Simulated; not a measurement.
# Tl2Br3: a trial structure relaxed, part 2 of 3

Where does this trial cell of Tl2Br3 go when cell and atoms are let free?

DFT PBE, scalar-relativistic, plane waves, PAW.

### Step 6. A loose first relaxation (after the kick)

File input.yaml:

```yaml
crystal:
  lattice:
    - [5.8682378722, 0.0, 0.0]
    - [0.0666652337, 5.9014224306, 0.0]
    - [0.397742771, 0.6485294779, 11.7408295338]
  atoms:
    - { symbol: Tl, position: [0.4841358501, 0.4988573035, 0.2422676341] }
    - { symbol: Tl, position: [0.4990498176, 0.4818732051, 0.7435025081] }
    - { symbol: Tl, position: [0.0497042433, 0.1038853997, 0.0560573665] }
    - { symbol: Tl, position: [0.0858162503, 0.0688041755, 0.5534460372] }
    - { symbol: Br, position: [0.9809303017, 0.4979155744, 0.2307370986] }
    - { symbol: Br, position: [0.9948474721, 0.4627573418, 0.7354052448] }
    - { symbol: Br, position: [0.4720436564, 0.4521252008, 0.989588164] }
    - { symbol: Br, position: [0.4698283254, 0.4653859218, 0.4899704053] }
    - { symbol: Br, position: [0.4695271452, 0.9928346633, 0.2317434173] }
    - { symbol: Br, position: [0.494116938, 0.9755612142, 0.7272821238] }
basis:
  ecutwfc: 420
kpoints:
  mp_grid: { grid: [4, 4, 2] }
hamiltonian:
  xc: pbe
scf:
  occupations: { method: gaussian, width: 0.1 }
  lower_state_search: "off"
output:
  forces: true
  stress: true
  eigenvalues: true
relax:
  adjacent_minimum: "off"
  f_tol: 0.04
  max_steps: 70
  cell: { stress_tol: 0.4 }
```

On the command line:

```sh
$ dft run input.yaml --threads 1 --pin off --max-ram 3072MiB --backend cpu --events-out ev --progress --plain --runs-dir out
```

Output:

```text
Warning: RAYON_NUM_THREADS=1 ignored (pool sized by the plan → 1); use --threads N
Engine: dft, aarch64-unknown-linux-gnu
Pseudopotentials: kind: paw
Pseudopotential: Tl, paw, valence charge 13, recommended cutoff 420 eV (normal), Tl.paw
Pseudopotential: Br, paw, valence charge 7, recommended cutoff 420 eV (normal), Br.paw
Functional definition: PBE
  parameter kappa = 0.804
  parameter beta = 0.06672455060314922
  exchange = pbe_x(kappa = kappa, mu = beta*pi^2/3)
  correlation = pbe_c(beta = beta)
Crystal: 10 atoms, lattice volume = 406.596 Å³
Basis set: ecut = 420 eV, 7911 PW (Γ), exchange–correlation on 80×80×160 points (8 copies of the dense FFT grid, shifted against one another)
Bands: 57, of which v1, the nominal top of the filled ones, is band 47 counted from 1 (46 counted from 0)
Symmetry: 1 space group operations
Space group: P1 (ITA 1), of the structure as read, at distance tolerance 7.4e-5 Å
k-points: 20 of 32 (time reversal used)
Non-local potential: Tl, projectors of the file, l = 0: 2, l = 1: 2, l = 2: 2, l = 3: 1
Non-local potential: Br, projectors of the file, l = 0: 2, l = 1: 2, l = 2: 2
PAW form: soft (Blöchl's): semilocal exchange-correlation on the pseudo side does not see the compensation charge
PAW one-centre angular grid: Tl, 590 points (default); XC on 64 Gauss nodes
PAW one-centre angular grid: Br, 110 points (default); XC on 64 Gauss nodes
Initial density: superposition of atomic densities (neutral atoms: chi_scale 0, normalization atom), corrected by the library's trained network
Initial wavefunctions: pseudopotential atomic-orbital guess
Functional: x = pbe(κ = 0.804, μ = 0.2195149727645171), c = pbe(β = 0.06672455060314922)
SCF iter   1: F=—  HF=-62482.631038 eV  |F-HF|=—  |Δ(HF+E_count)|=         —  Δρ=1.32e-3  dr2=2.03e-2  ethr=1.77e-3  ⟨swp⟩=6.4  Hψ=4592  notcnv=0  defer=8
preconditioner: auto → LDOS  [insulator: Δε(μ)=0.233 eV  Ē_g=11.165 eV  σ=0.100 eV  W_gap=0.68  n_scr=58 (ndim 8)  ℏωp=17.9 eV  f_vac=0.156  D(μ)=2.59/eV (n_scr^D=8)  ε∞_Penn≈3.6  β→1.0]
SCF iter   2: F=—  HF=-62482.631998 eV  |F-HF|=—  |Δ(HF+E_count)|=   9.60e-4  Δρ=1.46e-3  dr2=2.43e-2  ethr=2.16e-5  ⟨swp⟩=2.8  Hψ=2440  notcnv=0  defer=28
SCF iter   3: F=—  HF=-62482.625163 eV  |F-HF|=—  |Δ(HF+E_count)|=   6.83e-3  Δρ=4.21e-4  dr2=1.39e-3  ethr=2.16e-5  ⟨swp⟩=2.0  Hψ=1914  notcnv=0  defer=28
SCF iter   4: F=—  HF=-62482.624801 eV  |F-HF|=—  |Δ(HF+E_count)|=   3.62e-4  Δρ=1.66e-4  dr2=1.93e-4  ethr=1.48e-6  ⟨swp⟩=2.0  Hψ=1915  notcnv=0  defer=28
SCF iter   5: F=—  HF=-62482.624744 eV  |F-HF|=—  |Δ(HF+E_count)|=   5.75e-5  Δρ=5.49e-5  dr2=2.52e-5  ethr=2.05e-7  ⟨swp⟩=2.0  Hψ=1827  notcnv=0  defer=28
SCF iter   6: F=—  HF=-62482.624607 eV  |F-HF|=—  |Δ(HF+E_count)|=   1.37e-4  Δρ=1.55e-5  dr2=1.48e-6  ethr=2.68e-8  ⟨swp⟩=2.1  Hψ=1844  notcnv=0  defer=27
SCF iter   7: F=—  HF=-62482.624606 eV  |F-HF|=—  |Δ(HF+E_count)|=   3.53e-7  Δρ=5.28e-6  dr2=1.37e-7  ethr=1.57e-9  ⟨swp⟩=2.0  Hψ=1918  notcnv=0  defer=27
SCF iter   8: F=-62482.624606 eV  HF=-62482.624606 eV  |F-HF|=3.22e-9  |Δ(HF+E_count)|=   2.16e-8  Δρ=1.12e-6  dr2=7.96e-9  ethr=1.06e-10  ⟨swp⟩=11.9  Hψ=5291  notcnv=0
SCF 1 converged in 8 iterations: F = -62482.624606 eV  dr2 = 7.96e-9
relax step   1: F+E_penalty+E_count = -62482.62460650 eV  Δ(F+E_penalty+E_count) = +0.000e0 eV  max|allowed force component| = 4.003e-2 eV/Å  Δτ_max = 0.0000 Å  P = +0.049 GPa  Ω = 406.596 Å³  (8 SCF iters, dr2 threshold 1.00e-7 eV, accepted)
Crystal: 10 atoms, lattice volume = 407.315 Å³
Basis set: ecut = 420 eV, 7943 PW (Γ), exchange–correlation on 80×80×160 points (8 copies of the dense FFT grid, shifted against one another)
Initial density: handed on by an earlier stage of this run
Initial wavefunctions: those handed on with the density
iter 1 solved again at ethr=2.10e-6 eV; its pass at ethr=3.10e-3 eV (dr2=1.97e-3 eV) is discarded
SCF iter   1: F=—  HF=-62482.627631 eV  |F-HF|=—  |Δ(HF+E_count)|=         —  Δρ=5.68e-4  dr2=2.08e-3  ethr=2.10e-6  ⟨swp⟩=2.9  Hψ=4999  notcnv=0
preconditioner: auto → LDOS  [insulator: Δε(μ)=0.234 eV  Ē_g=11.164 eV  σ=0.100 eV  W_gap=0.68  n_scr=58 (ndim 8)  ℏωp=17.8 eV  f_vac=0.155  D(μ)=2.59/eV (n_scr^D=8)  ε∞_Penn≈3.6  β→1.0]
SCF iter   2: F=—  HF=-62482.628174 eV  |F-HF|=—  |Δ(HF+E_count)|=   5.43e-4  Δρ=6.28e-4  dr2=3.69e-3  ethr=2.10e-6  ⟨swp⟩=2.2  Hψ=2117  notcnv=0
SCF iter   3: F=—  HF=-62482.627103 eV  |F-HF|=—  |Δ(HF+E_count)|=   1.07e-3  Δρ=1.41e-4  dr2=1.78e-4  ethr=2.10e-6  ⟨swp⟩=2.0  Hψ=1957  notcnv=0
SCF iter   4: F=—  HF=-62482.627050 eV  |F-HF|=—  |Δ(HF+E_count)|=   5.27e-5  Δρ=2.80e-5  dr2=6.69e-6  ethr=1.89e-7  ⟨swp⟩=2.0  Hψ=1957  notcnv=0
SCF iter   5: F=—  HF=-62482.626918 eV  |F-HF|=—  |Δ(HF+E_count)|=   1.32e-4  Δρ=9.56e-6  dr2=9.02e-7  ethr=7.12e-9  ⟨swp⟩=2.0  Hψ=1967  notcnv=0
SCF iter   6: F=—  HF=-62482.626917 eV  |F-HF|=—  |Δ(HF+E_count)|=   1.56e-7  Δρ=3.58e-6  dr2=1.02e-7  ethr=9.59e-10  ⟨swp⟩=2.0  Hψ=1950  notcnv=0
SCF iter   7: F=-62482.626917 eV  HF=-62482.626917 eV  |F-HF|=1.03e-8  |Δ(HF+E_count)|=   2.36e-8  Δρ=1.46e-6  dr2=1.39e-8  ethr=1.07e-10  ⟨swp⟩=8.9  Hψ=4944  notcnv=0
SCF 2 converged in 7 iterations: F = -62482.626917 eV  dr2 = 1.39e-8
relax step   2: F+E_penalty+E_count = -62482.62691741 eV  Δ(F+E_penalty+E_count) = -2.311e-3 eV  max|allowed force component| = 1.820e-2 eV/Å  Δτ_max = 0.0241 Å  P = +0.016 GPa  Ω = 407.315 Å³  energy of the carried Pulay correction = -8.015e-5 eV  (7 SCF iters, dr2 threshold 1.00e-7 eV, accepted)
Initial wavefunctions: pseudopotential atomic-orbital guess (no wavefunctions were taken with the density)
iter 1 solved again at ethr=8.74e-8 eV; its pass at ethr=3.10e-3 eV (dr2=8.21e-5 eV) is discarded
SCF iter   1: F=—  HF=-62482.627136 eV  |F-HF|=—  |Δ(HF+E_count)|=         —  Δρ=3.97e-6  dr2=2.05e-8  ethr=8.74e-8  ⟨swp⟩=4.1  Hψ=8597  notcnv=0
eigensolver tolerance schedule: the retry pair's looser diagonalisation over-reported the residual by 3997.19 of it (diagonalisation noise at 0.13 of the residual, at the tolerance the schedule requests for it); recorded, not acted on — ethr = c·dr2/N_el stays at c = 1.0e-1
preconditioner: auto → LDOS  [insulator: Δε(μ)=0.237 eV  Ē_g=11.164 eV  σ=0.100 eV  W_gap=0.69  n_scr=58 (ndim 8)  ℏωp=17.8 eV  f_vac=0.155  D(μ)=2.59/eV (n_scr^D=8)  ε∞_Penn≈3.6  β→1.0]
SCF iter   2: F=—  HF=-62482.627005 eV  |F-HF|=—  |Δ(HF+E_count)|=   1.32e-4  Δρ=2.03e-6  dr2=2.42e-8  ethr=2.19e-11  ⟨swp⟩=3.5  Hψ=3333  notcnv=0
SCF iter   3: F=-62482.627005 eV  HF=-62482.627005 eV  |F-HF|=3.41e-9  |Δ(HF+E_count)|=   6.12e-9  Δρ=7.54e-7  dr2=4.39e-9  ethr=6.81e-12  ⟨swp⟩=6.2  Hψ=5945  notcnv=0
SCF 3 converged in 3 iterations: F = -62482.627005 eV  dr2 = 4.39e-9
relax step   3: F+E_penalty+E_count = -62482.62700474 eV  Δ(F+E_penalty+E_count) = -8.733e-5 eV  max|allowed force component| = 1.819e-2 eV/Å  Δτ_max = 0.0000 Å  P = +0.016 GPa  Ω = 407.315 Å³  stress off target by 6.14e-2 GPa  SCF on the basis re-selected at this cell (its energy is not comparable with the rows above)  (3 SCF iters)
basis re-selected at this cell: Δ(F+E_penalty+E_count) = -8.733e-5 eV, ΔP = -0.000 GPa vs the last step (what re-selecting the basis moved, of the pressure what is left beyond the Pulay correction that the steps carried, after the strain that the cell walked since its last selection, with what the two solves' SCF thresholds leave and, on support functions, any second-order correction that the steps lacked; it is no measure of the basis error at this ecutwfc). This SCF's stress stands 6.14e-2 GPa from its target on what of the cell is left free (relax.cell.stress_tol is 4.00e-1 GPa) and its largest allowed force component is 1.82e-2 eV/Å (relax.f_tol is 4.00e-2 eV/Å): within both
SCF converged after 3 iterations
Free energy (F): -62482.627005 eV
Harris-Foulkes:  -62482.627005 eV  (|F-HF|=3.41e-9)
Internal energy: -62482.614048 eV  (E = F + TS)
E sigma→0 (E₀):  -62482.620526 eV
Entropy (-TS):   -0.012957 eV (-1.296 meV/atom)
Fermi energy:    2.641442 eV
--- Per-component energies (eV) ---
  E_band       = -455.533358
  E_kinetic    = 2126.470361
  E_local      = -7040.324081  (includes V_loc(G=0)·N_el)
  E_nonlocal   = 1693.479942
  E_hartree    = 2553.552284
  E_xc         = -2503.074524
  E_vxc        = -1180.117376  (∫ρ·V_xc dr)
  E_paw        = -54138.005094  (= ΣΔE_a)
  E_vpaw       = -1162.146959  (= ΣTr[D̂ρ^β])
  E_aug_tail   = 0.000132  (compensation charges beyond the density's cutoff)
  E_ewald      = -5174.713067
  E_smearing   = -0.012957  (= −TS)
  E_closure    = 0.000000  (closes the sum)
  Σ components = -62482.627005   (vs F -62482.627005, Δ=0.00e0)
--- Forces (eV/Å), atoms counted from 1 ---
  atom   1  Tl     0.00414203    -0.00306003     0.00730300
  atom   2  Tl    -0.00367383    -0.01066835    -0.00482411
  atom   3  Tl     0.00397706    -0.00933776    -0.00795243
  atom   4  Tl     0.01006070     0.00966527     0.00123326
  atom   5  Br    -0.00517164    -0.00772677    -0.00078321
  atom   6  Br     0.00408512    -0.01160379    -0.00301051
  atom   7  Br     0.01215743     0.01818520     0.00612481
  atom   8  Br    -0.00660379     0.00007211    -0.00363056
  atom   9  Br    -0.01371848     0.00469492     0.00492127
  atom  10  Br    -0.00524594     0.00976705     0.00061336
  max |Σ_I F_I| component: 1.22e-5 eV/Å
--- Stress (GPa, compression-positive) ---
        0.018229       0.040220       0.001742
        0.040220       0.005154      -0.027540
        0.001742      -0.027540       0.025645
  P = ⅓ Tr σ = 0.0163 GPa (0.163 kbar)
--- Band table (eV; the first three rows and the last of 20) ---
  k-point 0: bands = ["-11.7435", "-11.6724", "-11.4705", "-11.4614", "-11.3972", "-11.3719", "-8.0889", "-8.0201", "-8.0186", "-8.0106", "-8.0083", "-8.0068", "-8.0033", "-7.9427", "-7.9368", "-7.9294", "-7.9219", "-7.9158", "-7.9139", "-7.9080", "-7.9055", "-7.8990", "-7.8914", "-7.8196", "-7.8127", "-7.8081", "-2.6015", "-2.2786", "-2.2341", "-1.4363", "-0.9383", "-0.8405", "-0.8084", "-0.7576", "-0.6957", "0.5852", "0.6813", "0.7133", "0.8168", "0.8301", "0.8668", "0.9429", "0.9685", "1.0205", "1.0862", "1.0980", "1.1576", "2.4387", "5.4337", "6.1965", "6.4243", "6.5098", "6.7008", "6.7251", "7.0879", "8.6667", "9.3550"]
  k-point 1: bands = ["-11.7134", "-11.7003", "-11.4676", "-11.4643", "-11.3925", "-11.3815", "-8.0261", "-8.0250", "-8.0112", "-8.0105", "-8.0079", "-8.0069", "-7.9700", "-7.9692", "-7.9426", "-7.9344", "-7.9220", "-7.9161", "-7.9141", "-7.9077", "-7.9019", "-7.8966", "-7.8895", "-7.8856", "-7.8126", "-7.8095", "-2.3898", "-2.3731", "-2.1059", "-2.0910", "-0.9039", "-0.8657", "-0.8203", "-0.7921", "0.3735", "0.3793", "0.6725", "0.6986", "0.7957", "0.8130", "0.8930", "0.9276", "0.9472", "0.9944", "1.0531", "1.0981", "1.5131", "1.5355", "5.7520", "5.7724", "6.4564", "6.4928", "6.7198", "6.7331", "8.5145", "8.5483", "9.2485"]
  k-point 2: bands = ["-11.7037", "-11.6380", "-11.4600", "-11.4495", "-11.3952", "-11.3657", "-8.1141", "-8.0256", "-8.0221", "-8.0126", "-8.0103", "-8.0097", "-8.0066", "-7.9746", "-7.9615", "-7.9355", "-7.9219", "-7.9168", "-7.9133", "-7.9080", "-7.9050", "-7.9000", "-7.8929", "-7.8846", "-7.8644", "-7.8111", "-3.1085", "-2.3905", "-2.2451", "-2.1119", "-0.8887", "-0.7797", "-0.7569", "0.0327", "0.3347", "0.4102", "0.6727", "0.7130", "0.7507", "0.7781", "0.8765", "0.8979", "1.0419", "1.0807", "1.1259", "1.2398", "1.5074", "2.7073", "5.7743", "5.9141", "6.3672", "6.4234", "6.5196", "6.7067", "6.9257", "8.1252", "8.5108"]
  k-point 19: bands = ["-11.5156", "-11.4898", "-11.4515", "-11.4349", "-11.4000", "-11.3766", "-8.1826", "-8.1817", "-8.0840", "-8.0822", "-8.0220", "-8.0217", "-8.0145", "-8.0141", "-8.0084", "-8.0068", "-7.9206", "-7.9179", "-7.9120", "-7.9089", "-7.9041", "-7.9024", "-7.8976", "-7.8959", "-7.8939", "-7.8886", "-3.8557", "-3.8542", "-2.3472", "-2.3310", "0.0843", "0.0956", "0.1942", "0.2119", "0.2862", "0.2879", "0.8227", "0.8443", "1.0385", "1.0415", "1.1246", "1.1478", "1.1786", "1.2093", "1.3171", "1.3260", "3.6144", "3.6173", "5.8597", "5.8708", "5.9835", "6.0087", "6.6209", "6.6516", "6.7945", "6.7988", "6.8716"]
--- Relaxed structure (2 steps of the walk, 2 accepted, 1 SCFs on fresh bases) ---
  F+E_penalty+E_count = -62482.62700474 eV   max|allowed force component| = 1.819e-2 eV/Å   (the final SCF, on the basis selected at the relaxed cell)
  cell:  # Å, volume = 407.3150 Å³
    - [5.868722601386531, 0.008065308975903848, 0.004183249745023181]
    - [0.07478165824206849, 5.903600929832946, -0.005406975778806864]
    - [0.4070365677905285, 0.6384537911332099, 11.75618097145473]
  atoms:
    - { symbol: Tl, position: [0.48358961569738196, 0.4987086515902116, 0.24270755692866677] }
    - { symbol: Tl, position: [0.49818021813666025, 0.48101469836776434, 0.7429860841381634] }
    - { symbol: Tl, position: [0.05182795753991052, 0.10366960377263164, 0.05549989164843265] }
    - { symbol: Tl, position: [0.08697054231480494, 0.06899256764909606, 0.5536360065700977] }
    - { symbol: Br, position: [0.9801840361968532, 0.49667288782292135, 0.2306821134455366] }
    - { symbol: Br, position: [0.9938582934222027, 0.4621551388692898, 0.7352921111434719] }
    - { symbol: Br, position: [0.47402716719957255, 0.45568386784434883, 0.9893846395219218] }
    - { symbol: Br, position: [0.46841485228393187, 0.4660239330270541, 0.48968932060831594] }
    - { symbol: Br, position: [0.46873080393838623, 0.9925728719220523, 0.2326756971120985] }
    - { symbol: Br, position: [0.49421651337029515, 0.9745057792346289, 0.7274465785832944] }
```

Run time: 2.2 min. Hardware: 1 thread of Arm Neoverse V1, shared host; peak memory 0.67 GiB.

Step by step:

| step | energy from step 1 (eV/cell) | largest force component (eV/Å) | pressure (GPa) | volume (Å³) |
| --- | --- | --- | --- | --- |
| 1 | 0.0000 | 0.0400 | 0.05 | 406.60 |
| 2 | -0.0023 | 0.0182 | 0.02 | 407.31 |
| 3 | -0.0024 | 0.0182 | 0.02 | 407.31 |

Step 1 is the start. Step 3 repeats the geometry before it on a plane-wave basis chosen anew for that cell, so its energy need not be comparable with the rows above.

|  | before | after | change |
| --- | --- | --- | --- |
| a (Å) | 5.868 | 5.869 | 0.0 % |
| b (Å) | 5.902 | 5.904 | 0.0 % |
| c (Å) | 11.765 | 11.781 | +0.1 % |
| α (°) | 86.82 | 86.92 | +0.1 % |
| β (°) | 88.06 | 87.97 | -0.1 % |
| γ (°) | 89.35 | 89.20 | -0.2 % |
| volume (Å³/atom) | 40.66 | 40.73 | +0.2 % |
| shortest distance (Å) | 2.890 | 2.897 | +0.2 % |
| space group (0.01 Å) | P1 | P1 | same |

(Continued in part 3 of 3.)
